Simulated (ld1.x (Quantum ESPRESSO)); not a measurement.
# Pseudopotential generation for Nd: TM, LDA (PW92), part 2 of 2

Do these settings give a usable potential? It is generated, then checked for transferability, scattering, ghosts and hardness.

ld1.x (Quantum ESPRESSO) 7.5; LDA (PW92), scalar-relativistic. The steps go on from the part before.

### Step 3. Transferability test

File Nd.test.in:

```
 &input
   title='Nd', zed=60., rel=1, dft='PW', iswitch=2,
   config='[Xe] 4f4 5d0 6s0 6p0'
 /
 &test
   file_pseudo='Nd.UPF', nconf=10,
   configts(1)='4f4 5p6 5d0 6s0 6p0',
   configts(2)='4f4 5p6 5d0 6s2 6p0',
   configts(3)='4f4 5p6 5d0 6s1 6p0',
   configts(4)='4f3 5p6 5d0 6s0 6p0',
   configts(5)='4f2 5p6 5d0 6s0 6p0',
   configts(6)='4f4 5p6 5d0 6s1.5 6p0',
   configts(7)='4f5 5p6 5d0 6s0 6p0',
   configts(8)='4f3 5p6 5d1 6s1 6p0',
   configts(9)='4f4 5p6 5d0 6s0 6p0', lsdts(9)=1,
   configts(10)='4f4 5p6 5d0 6s2 6p0', lsdts(10)=1
 /
```

Run with:

```bash
$ ld1.x < Nd.test.in > Nd.test.out
```

Nd.test.out, the pseudopotential blocks, each with the warnings that came before it:

```text
     Warning: n=1, l=0 expected 0 nodes, found 1
     Warning: n=3, l=1 expected 1 nodes, found 2
     ---------------------- Testing the pseudopotential ----------------------

     Nd
     scalar relativistic calculation

     atomic number is 60.00   valence charge is 12.00
     dft =PW   lsd =0 sic =0 latt =0  beta=0.20 tr2=1.0E-14
     mesh =1257 r(mesh) = 100.04854 xmin = -7.00 dx = 0.01250

     n l     nl             e AE (Ry)        e PS (Ry)    De AE-PS (Ry)
     4 3     4F   1( 4.00)       -1.09207       -1.09205       -0.00003
     2 1     5P   1( 6.00)       -2.58370       -2.58370        0.00000
     3 2     5D   1( 0.00)       -1.00767       -1.00767        0.00000
     1 0     6S   1( 0.00)       -0.98535       -0.98535        0.00000
     3 1     6P   1( 0.00)       -0.69814       -0.69814        0.00000

     eps = 5.3E-16  iter =  6

     Etot =  -19232.946895 Ry,   -9616.473447 Ha, -261677.573301 eV
     Etotps =   -78.840756 Ry,     -39.420378 Ha,   -1072.683135 eV

     Ekin =     100.582286 Ry,      50.291143 Ha,    1368.491719 eV
     Encl =    -227.250273 Ry,    -113.625136 Ha,   -3091.897472 eV
     Ehrt =      62.170538 Ry,      31.085269 Ha,     845.873258 eV
     Ecxc =     -10.310343 Ry,      -5.155172 Ha,    -140.279367 eV
     Epseu=      -4.032964 Ry,      -2.016482 Ha,     -54.871274 eV

     ---------------------- End of pseudopotential test ----------------------

     BEWARE! Errors in PS-KS equations
     Warning: n=2, l=1 expected 0 nodes, found 1
     Warning: n=3, l=2 expected 0 nodes, found 4
     Warning: n=4, l=3 expected 0 nodes, found 1
     ---------------------- Testing the pseudopotential ----------------------

     Nd
     scalar relativistic calculation

     atomic number is 60.00   valence charge is 12.00
     dft =PW   lsd =0 sic =0 latt =0  beta=0.20 tr2=1.0E-14
     mesh =1257 r(mesh) = 100.04854 xmin = -7.00 dx = 0.01250

     n l     nl             e AE (Ry)        e PS (Ry)    De AE-PS (Ry)
     4 3     4F   1( 4.00)       -0.14255       -0.18930        0.04676  !
     2 1     5P   1( 6.00)       -1.62902       -1.96561        0.33659  !
     3 2     5D   1( 0.00)       -0.15111       -0.15111        0.00000
     1 0     6S   1( 2.00)       -0.26713       -0.26713        0.00000
     3 1     6P   1( 0.00)       -0.09388       -0.09388        0.00000

     eps = 6.3E-16  iter = 19

     Etot =  -19234.194584 Ry,   -9617.097292 Ha, -261694.548980 eV
     Etotps =   -13.085130 Ry,      -6.542565 Ha,    -178.032261 eV
     dEtot_ae =      -1.247689 Ry
     dEtot_ps =      65.755626 Ry,   Delta E=     -67.003316 Ry

     Ekin =     -13.085130 Ry,      -6.542565 Ha,    -178.032261 eV
     Encl =       0.000000 Ry,       0.000000 Ha,       0.000000 eV
     Ehrt =       0.000000 Ry,       0.000000 Ha,       0.000000 eV
     Ecxc =       0.000000 Ry,       0.000000 Ha,       0.000000 eV

     ---------------------- End of pseudopotential test ----------------------

     BEWARE! Errors in PS-KS equations
     ---------------------- Testing the pseudopotential ----------------------

     Nd
     scalar relativistic calculation

     atomic number is 60.00   valence charge is 12.00
     dft =PW   lsd =0 sic =0 latt =0  beta=0.20 tr2=1.0E-14
     mesh =1257 r(mesh) = 100.04854 xmin = -7.00 dx = 0.01250

     n l     nl             e AE (Ry)        e PS (Ry)    De AE-PS (Ry)
     4 3     4F   1( 4.00)       -0.58186       -1.09205        0.51019  !
     2 1     5P   1( 6.00)       -2.07189       -2.58370        0.51182  !
     3 2     5D   1( 0.00)       -0.55350       -0.55350        0.00000
     1 0     6S   1( 1.00)       -0.62104       -0.62104        0.00000
     3 1     6P   1( 0.00)       -0.39523       -0.39523        0.00000

     eps = 7.2E-15  iter = 36

     Etot =  -19233.754247 Ry,   -9616.877123 Ha, -261688.557883 eV
     Etotps =   -79.461802 Ry,     -39.730901 Ha,   -1081.132899 eV
     dEtot_ae =      -0.807352 Ry
     dEtot_ps =      -0.621046 Ry,   Delta E=      -0.186306 Ry

     Ekin =      99.961239 Ry,      49.980620 Ha,    1360.041944 eV
     Encl =    -227.250274 Ry,    -113.625137 Ha,   -3091.897487 eV
     Ehrt =      62.170538 Ry,      31.085269 Ha,     845.873267 eV
     Ecxc =     -10.310343 Ry,      -5.155172 Ha,    -140.279369 eV
     Epseu=      -4.032963 Ry,      -2.016481 Ha,     -54.871254 eV

     ---------------------- End of pseudopotential test ----------------------

     ---------------------- Testing the pseudopotential ----------------------

     Nd
     scalar relativistic calculation

     atomic number is 60.00   valence charge is 12.00
     dft =PW   lsd =0 sic =0 latt =0  beta=0.20 tr2=1.0E-14
     mesh =1257 r(mesh) = 100.04854 xmin = -7.00 dx = 0.01250

     n l     nl             e AE (Ry)        e PS (Ry)    De AE-PS (Ry)
     4 3     4F   1( 3.00)       -2.28713       -2.32178        0.03466  !
     2 1     5P   1( 6.00)       -3.54546       -3.56455        0.01909  !
     3 2     5D   1( 0.00)       -1.78458       -1.78128       -0.00330
     1 0     6S   1( 0.00)       -1.56808       -1.56808        0.00000
     3 1     6P   1( 0.00)       -1.20089       -1.20089        0.00000

     eps = 6.6E-15  iter = 10

     Etot =  -19231.274015 Ry,   -9615.637007 Ha, -261654.812609 eV
     Etotps =   -77.155367 Ry,     -38.577684 Ha,   -1049.752249 eV
     dEtot_ae =       1.672880 Ry
     dEtot_ps =       1.685389 Ry,   Delta E=      -0.012509 Ry

     Ekin =      86.572285 Ry,      43.286143 Ha,    1177.875945 eV
     Encl =    -205.833781 Ry,    -102.916890 Ha,   -2800.511257 eV
     Ehrt =      51.657497 Ry,      25.828749 Ha,     702.836057 eV
     Ecxc =      -9.202947 Ry,      -4.601473 Ha,    -125.212472 eV
     Epseu=      -0.348422 Ry,      -0.174211 Ha,      -4.740521 eV

     ---------------------- End of pseudopotential test ----------------------

     BEWARE! Errors in PS-KS equations
     ---------------------- Testing the pseudopotential ----------------------

     Nd
     scalar relativistic calculation

     atomic number is 60.00   valence charge is 12.00
     dft =PW   lsd =0 sic =0 latt =0  beta=0.20 tr2=1.0E-14
     mesh =1257 r(mesh) = 100.04854 xmin = -7.00 dx = 0.01250

     n l     nl             e AE (Ry)        e PS (Ry)    De AE-PS (Ry)
     4 3     4F   1( 2.00)       -3.68469       -4.20505        0.52036  !
     2 1     5P   1( 6.00)       -4.61264       -4.21907       -0.39357  !
     3 2     5D   1( 0.00)       -2.67271       -2.67271        0.00000
     1 0     6S   1( 0.00)       -2.22850       -2.22850        0.00000
     3 1     6P   1( 0.00)       -1.78745       -1.78745        0.00000

     eps = 4.3E-15  iter = 51

     Etot =  -19228.299647 Ry,   -9614.149823 Ha, -261614.344274 eV
     Etotps =   -33.724508 Ry,     -16.862254 Ha,    -458.845307 eV
     dEtot_ae =       4.647248 Ry
     dEtot_ps =      45.116248 Ry,   Delta E=     -40.469000 Ry

     Ekin =     -33.724508 Ry,     -16.862254 Ha,    -458.845307 eV
     Encl =       0.000000 Ry,       0.000000 Ha,       0.000000 eV
     Ehrt =       0.000000 Ry,       0.000000 Ha,       0.000000 eV
     Ecxc =       0.000000 Ry,       0.000000 Ha,       0.000000 eV

     ---------------------- End of pseudopotential test ----------------------

     BEWARE! Errors in PS-KS equations
     ---------------------- Testing the pseudopotential ----------------------

     Nd
     scalar relativistic calculation

     atomic number is 60.00   valence charge is 12.00
     dft =PW   lsd =0 sic =0 latt =0  beta=0.20 tr2=1.0E-14
     mesh =1257 r(mesh) = 100.04854 xmin = -7.00 dx = 0.01250

     n l     nl             e AE (Ry)        e PS (Ry)    De AE-PS (Ry)
     4 3     4F   1( 4.00)       -0.35182       -1.09205        0.74023  !
     2 1     5P   1( 6.00)       -1.84032       -2.58370        0.74338  !
     3 2     5D   1( 0.00)       -0.34360       -0.34360        0.00000
     1 0     6S   1( 1.50)       -0.43871       -0.43871        0.00000
     3 1     6P   1( 0.00)       -0.23866       -0.23866        0.00000

     eps = 4.7E-15  iter = 19

     Etot =  -19234.018734 Ry,   -9617.009367 Ha, -261692.156422 eV
     Etotps =   -79.498814 Ry,     -39.749407 Ha,   -1081.636471 eV
     dEtot_ae =      -1.071840 Ry
     dEtot_ps =      -0.658058 Ry,   Delta E=      -0.413782 Ry

     Ekin =      99.924228 Ry,      49.962114 Ha,    1359.538381 eV
     Encl =    -227.250273 Ry,    -113.625137 Ha,   -3091.897477 eV
     Ehrt =      62.170538 Ry,      31.085269 Ha,     845.873261 eV
     Ecxc =     -10.310343 Ry,      -5.155172 Ha,    -140.279368 eV
     Epseu=      -4.032964 Ry,      -2.016482 Ha,     -54.871268 eV

     ---------------------- End of pseudopotential test ----------------------

     ---------------------- Testing the pseudopotential ----------------------

     Nd
     scalar relativistic calculation

     atomic number is 60.00   valence charge is 12.00
     dft =PW   lsd =0 sic =0 latt =0  beta=0.20 tr2=1.0E-14
     mesh =1257 r(mesh) = 100.04854 xmin = -7.00 dx = 0.01250

     n l     nl             e AE (Ry)        e PS (Ry)    De AE-PS (Ry)
     4 3     4F   1( 5.00)       -0.22864       -0.22771       -0.00093
     2 1     5P   1( 6.00)       -1.82102       -1.82257        0.00155
     3 2     5D   1( 0.00)       -0.41095       -0.41857        0.00761  !
     1 0     6S   1( 0.00)       -0.52714       -0.52714        0.00000
     3 1     6P   1( 0.00)       -0.32794       -0.32794        0.00000

     eps = 6.3E-15  iter = 13

     Etot =  -19233.567669 Ry,   -9616.783835 Ha, -261686.019368 eV
     Etotps =   -79.455818 Ry,     -39.727909 Ha,   -1081.051478 eV
     dEtot_ae =      -0.620775 Ry
     dEtot_ps =      -0.615062 Ry,   Delta E=      -0.005713 Ry

     Ekin =     107.534724 Ry,      53.767362 Ha,    1463.084455 eV
     Encl =    -240.887679 Ry,    -120.443839 Ha,   -3277.443832 eV
     Ehrt =      70.812242 Ry,      35.406121 Ha,     963.449634 eV
     Ecxc =     -11.053974 Ry,      -5.526987 Ha,    -150.396976 eV
     Epseu=      -5.861132 Ry,      -2.930566 Ha,     -79.744759 eV

     ---------------------- End of pseudopotential test ----------------------

     BEWARE! Errors in PS-KS equations
     ---------------------- Testing the pseudopotential ----------------------

     Nd
     scalar relativistic calculation

     atomic number is 60.00   valence charge is 12.00
     dft =PW   lsd =0 sic =0 latt =0  beta=0.20 tr2=1.0E-14
     mesh =1257 r(mesh) = 100.04854 xmin = -7.00 dx = 0.01250

     n l     nl             e AE (Ry)        e PS (Ry)    De AE-PS (Ry)
     4 3     4F   1( 3.00)       -0.97505       -1.53329        0.55824  !
     2 1     5P   1( 6.00)       -2.26936       -2.80525        0.53588  !
     3 2     5D   1( 1.00)       -0.64516       -1.11770        0.47254  !
     1 0     6S   1( 1.00)       -0.66310       -0.66310        0.00000
     3 1     6P   1( 0.00)       -0.41987       -0.41987        0.00000

     eps = 7.2E-15  iter = 37

     Etot =  -19233.579654 Ry,   -9616.789827 Ha, -261686.182434 eV
     Etotps =   -79.261783 Ry,     -39.630891 Ha,   -1078.411490 eV
     dEtot_ae =      -0.632760 Ry
     dEtot_ps =      -0.421026 Ry,   Delta E=      -0.211733 Ry

     Ekin =      86.699634 Ry,      43.349817 Ha,    1179.608614 eV
     Encl =    -215.123552 Ry,    -107.561776 Ha,   -2926.905027 eV
     Ehrt =      59.094257 Ry,      29.547128 Ha,     804.018326 eV
     Ecxc =      -9.823805 Ry,      -4.911903 Ha,    -133.659677 eV
     Epseu=      -0.108317 Ry,      -0.054158 Ha,      -1.473726 eV

     ---------------------- End of pseudopotential test ----------------------

     ---------------------- Testing the pseudopotential ----------------------

     Nd
     scalar relativistic calculation

     atomic number is 60.00   valence charge is 12.00
     dft =PW   lsd =1 sic =0 latt =0  beta=0.20 tr2=1.0E-14
     mesh =1257 r(mesh) = 100.04854 xmin = -7.00 dx = 0.01250

     n l     nl             e AE (Ry)        e PS (Ry)    De AE-PS (Ry)
     4 3     4F   1( 4.00)       -1.15525       -1.24011        0.08486  !
     2 1     5P   1( 3.00)       -2.62226       -2.64120        0.01894  !
     3 2     5D   1( 0.00)       -1.02579       -1.02608        0.00029
     1 0     6S   1( 0.00)       -0.99352       -0.99352        0.00000
     3 1     6P   1( 0.00)       -0.70294       -0.70294        0.00000
     4 3     4F   2( 0.00)       -0.97673       -0.66211       -0.31462  !
     2 1     5P   2( 3.00)       -2.52139       -2.43551       -0.08588  !
     3 2     5D   2( 0.00)       -0.97840       -0.97840        0.00000
     1 0     6S   2( 0.00)       -0.96919       -0.96919        0.00000
     3 1     6P   2( 0.00)       -0.68592       -0.68592        0.00000

     eps = 9.9E-15  iter = 25

     Etot =  -19233.126229 Ry,   -9616.563114 Ha, -261680.013261 eV
     Etotps =   -79.431839 Ry,     -39.715919 Ha,   -1080.725219 eV
     dEtot_ae =      -0.179334 Ry
     dEtot_ps =      -0.591082 Ry,   Delta E=       0.411748 Ry

     Ekin =     104.354271 Ry,      52.177136 Ha,    1419.812188 eV
     Encl =    -230.604821 Ry,    -115.302410 Ha,   -3137.538422 eV
     Ehrt =      62.701480 Ry,      31.350740 Ha,     853.097095 eV
     Ecxc =     -11.010310 Ry,      -5.505155 Ha,    -149.802896 eV
     Epseu=      -4.872459 Ry,      -2.436230 Ha,     -66.293183 eV

     ---------------------- End of pseudopotential test ----------------------

     BEWARE! Errors in PS-KS equations
     ---------------------- Testing the pseudopotential ----------------------

     Nd
     scalar relativistic calculation

     atomic number is 60.00   valence charge is 12.00
     dft =PW   lsd =1 sic =0 latt =0  beta=0.20 tr2=1.0E-14
     mesh =1257 r(mesh) = 100.04854 xmin = -7.00 dx = 0.01250

     n l     nl             e AE (Ry)        e PS (Ry)    De AE-PS (Ry)
     4 3     4F   1( 4.00)       -0.19871       -1.24011        1.04140  !
     2 1     5P   1( 3.00)       -1.66444       -2.64120        0.97676  !
     3 2     5D   1( 0.00)       -0.16366       -0.16366        0.00000
     1 0     6S   1( 1.00)       -0.27237       -0.27237        0.00000
     3 1     6P   1( 0.00)       -0.09618       -0.09618        0.00000
     4 3     4F   2( 0.00)       -0.02599       -0.03379        0.00780  !
     2 1     5P   2( 3.00)       -1.56513       -2.43551        0.87038  !
     3 2     5D   2( 0.00)       -0.13068       -0.13068        0.00000
     1 0     6S   2( 1.00)       -0.25854       -0.25854        0.00000
     3 1     6P   2( 0.00)       -0.09057       -0.09057        0.00000

     eps = 3.9E-15  iter = 39

     Etot =  -19234.369113 Ry,   -9617.184557 Ha, -261696.923572 eV
     Etotps =   -79.962747 Ry,     -39.981374 Ha,   -1087.948600 eV
     dEtot_ae =      -1.422219 Ry
     dEtot_ps =      -1.121991 Ry,   Delta E=      -0.300228 Ry

     Ekin =     103.823364 Ry,      51.911682 Ha,    1412.588828 eV
     Encl =    -230.604822 Ry,    -115.302411 Ha,   -3137.538434 eV
     Ehrt =      62.701480 Ry,      31.350740 Ha,     853.097095 eV
     Ecxc =     -11.010310 Ry,      -5.505155 Ha,    -149.802897 eV
     Epseu=      -4.872460 Ry,      -2.436230 Ha,     -66.293192 eV

     ---------------------- End of pseudopotential test ----------------------
```

6 tests gave no usable energy difference (4f4 5p6 5d0 6s2 6p0; 4f4 5p6 5d0 6s1 6p0; 4f2 5p6 5d0 6s0 6p0; 4f4 5p6 5d0 6s1.5 6p0; others).

The tests as a table, with energies relative to 4f4 5p6 5d0 6s0 6p0. Spin-polarised rows fill open shells by Hund's rule and count from the unpolarised reference.

```tsv
valence configuration	charge	ΔE all-electron (eV)	error AE − PS (meV)
4f3 5p6 5d0 6s0 6p0	+3	22.761	-170
4f5 5p6 5d0 6s0 6p0	+1	-8.446	-78
4f4 5p6 5d0 6s0 6p0 (spin-polarised)	+2	-2.440	+5602
```

### Step 4. Logarithmic derivatives

Taken from the files of the generation run. The phase is arctan(r·u′/u) with u = r·R, unwrapped, with energies in Ry. A pole is an energy at which the radial function vanishes at the test radius. The pseudo phase is shifted by a multiple of π to meet the all-electron one at the reference energy. Levels narrower than the energy grid can be missing from the poles. The last column is the largest difference on the grid between −1 and +1 Ry.

| channel | radius (bohr) | reference (Ry) | poles AE | poles PS | window around the reference with phases within 0.05 rad (Ry) | largest difference near zero (rad) |
| --- | --- | --- | --- | --- | --- | --- |
| s | 3.53 | -0.99 | -3.93, 0.38 | -3.59, 0.40 | -3.5 to 2.3 | 0.005 |
| p | 3.53 | -2.58 | -2.53, 1.31 | -2.53, 1.21 | below -0.6 | 0.062 |
| d | 3.53 | -1.01 | -0.65, 3.03 | -0.65, 1.74, 3.73 | below 0.4 | 0.579 |
| f | 3.53 | -1.09 | -1.07, 1.47 | -1.07, 1.48 | below 2.9 | 0.013 |

Phases (rad) along the scan:

```
E (Ry)    d AE    d PS    p AE    p PS
 -5.00   1.430   1.430   1.422   1.422
 -4.48   1.419   1.419   1.409   1.409
 -3.96   1.406   1.406   1.392   1.392
 -3.44   1.389   1.389   1.364   1.364
 -2.92   1.365   1.365   1.287   1.287
 -2.40   1.325   1.325  -1.698  -1.698
 -1.88   1.243   1.243  -1.821  -1.821
 -1.36   0.879   0.878  -1.938  -1.940
 -0.84  -1.414  -1.414  -2.255  -2.269
 -0.32  -1.703  -1.706  -3.673  -3.735
  0.20  -1.884  -1.903  -4.437  -4.456
  0.72  -2.402  -2.680  -4.618  -4.631
  1.24  -4.074  -4.384  -4.703  -4.716
  1.76  -4.498  -4.723  -4.763  -4.780
  2.28  -4.623  -6.997  -4.823  -4.851
  2.80  -4.690  -7.723  -4.907  -4.976
  3.32  -4.738  -7.813  -5.098  -5.438
  3.84  -4.784  -7.864  -6.121  -7.241
  4.36  -4.842  -7.906  -7.439  -7.635
  4.88  -4.945  -7.954  -7.666  -7.744
```

### Step 5. Cutoff and ghost test in a Bessel basis

A separate test, outside the generator: the pseudo-atom's Hamiltonian at the reference potential is diagonalised in spherical Bessel functions j_l(qr) that vanish at 20 bohr, with q² up to the cutoff.

All-electron valence levels (Ry): 6s -0.9853, 5p -2.5837, 6p -0.6981, 5d -1.0077, 4f -1.0921. The lowest levels of each channel (Ry) by cutoff; the last column sums, over occupied levels, occupation times the distance from the level at 400 Ry. A positive value at high cutoff is not a bound level.

```
cutoff (Ry)      s #1     s #2     s #3     p #1     p #2     p #3     d #1     f #1  Σ f·Δε (mRy)
          8   -8.2792  -1.1217  -0.4381  -2.5551  -0.6935  -0.3236  -0.9824  -0.3036        3325.4
         18   -8.6000  -1.2189  -0.4636  -2.5837  -0.7156  -0.3326  -1.0076  -0.3111        3124.3
         35   -9.0419  -1.4042  -0.5139  -2.5837  -1.5945  -0.6665  -1.0077  -0.3187        3093.3
         55  -10.1549  -1.8118  -0.6163  -4.6492  -2.5837  -0.6970  -1.0077  -0.3292        3051.5
         80  -10.6225  -2.1614  -0.6941  -6.2840  -2.5837  -0.7006  -1.0077  -0.3898        2809.0
        120  -10.6366  -3.2502  -0.9215  -6.7817  -2.5837  -0.7015  -1.0077  -0.8810         844.4
        200  -10.6513  -3.5011  -0.9644  -6.8307  -2.5837  -0.7016  -1.0077  -1.0907           5.5
        260  -10.6594  -3.5549  -0.9748  -6.8312  -2.5837  -0.7016  -1.0077  -1.0918           0.9
        350  -10.6672  -3.5888  -0.9815  -6.8312  -2.5837  -0.7016  -1.0077  -1.0920           0.2
        400  -10.6676  -3.5909  -0.9819  -6.8312  -2.5837  -0.7016  -1.0077  -1.0921           0.0
```

The sum stays within 10 mRy from 200 Ry and within 1 mRy from 260 Ry. The sum leaves out empty levels, which can need more. Ghost test: ghost states, bound below the all-electron valence or empty levels of the same l: s at -145.1 eV, p at -92.9 eV, s at -48.9 eV.

### Step 6. Results

The summary covers parts 1 to 2.

| quantity | value |
| --- | --- |
| cutoffs for 10 and 1 mRy, occupied levels | 200 Ry and 260 Ry |
| bound ghosts | s at -145.14 eV, p at -92.94 eV, s at -48.86 eV |
| largest test error (AE − PS), unpolarised tests | -170 meV, for 4f3 5p6 5d0 6s0 6p0 (6 tests unsolved) |
| largest phase difference near zero energy, channels read | 0.579 rad |

**Reading.** A bound ghost (s, p) makes it unfit for use: electrons can fall into a state that the atom doesn't have. By total energies transferability is poor: the largest error is 170 meV on 22.8 eV, for 4f3 5p6 5d0 6s0 6p0. The spin-polarised tests miss by far more, up to 5602 meV (4f4 5p6 5d0 6s0 6p0). Of the tests 6 gave no usable energy difference, which is a warning in itself. By its cutoff, 200 Ry for the looser tolerance, it is very hard. The slowest occupied level is 4f: taken alone it needs 230 Ry to come within 1 mRy, against 15 Ry for 5p. That counts occupied waves only; other projectors can need more. Near zero energy the largest phase difference among the channels read is 0.58 rad, in the d channel. The pseudo curves have a pole with no partner nearby in the atom's: d at 1.74 Ry. At positive energy that is a spurious or a displaced resonance.

The run behind this needed 4.6 s of wall time on one thread of AMD EPYC 9R45. The machine was shared with other jobs, which can slow a run.
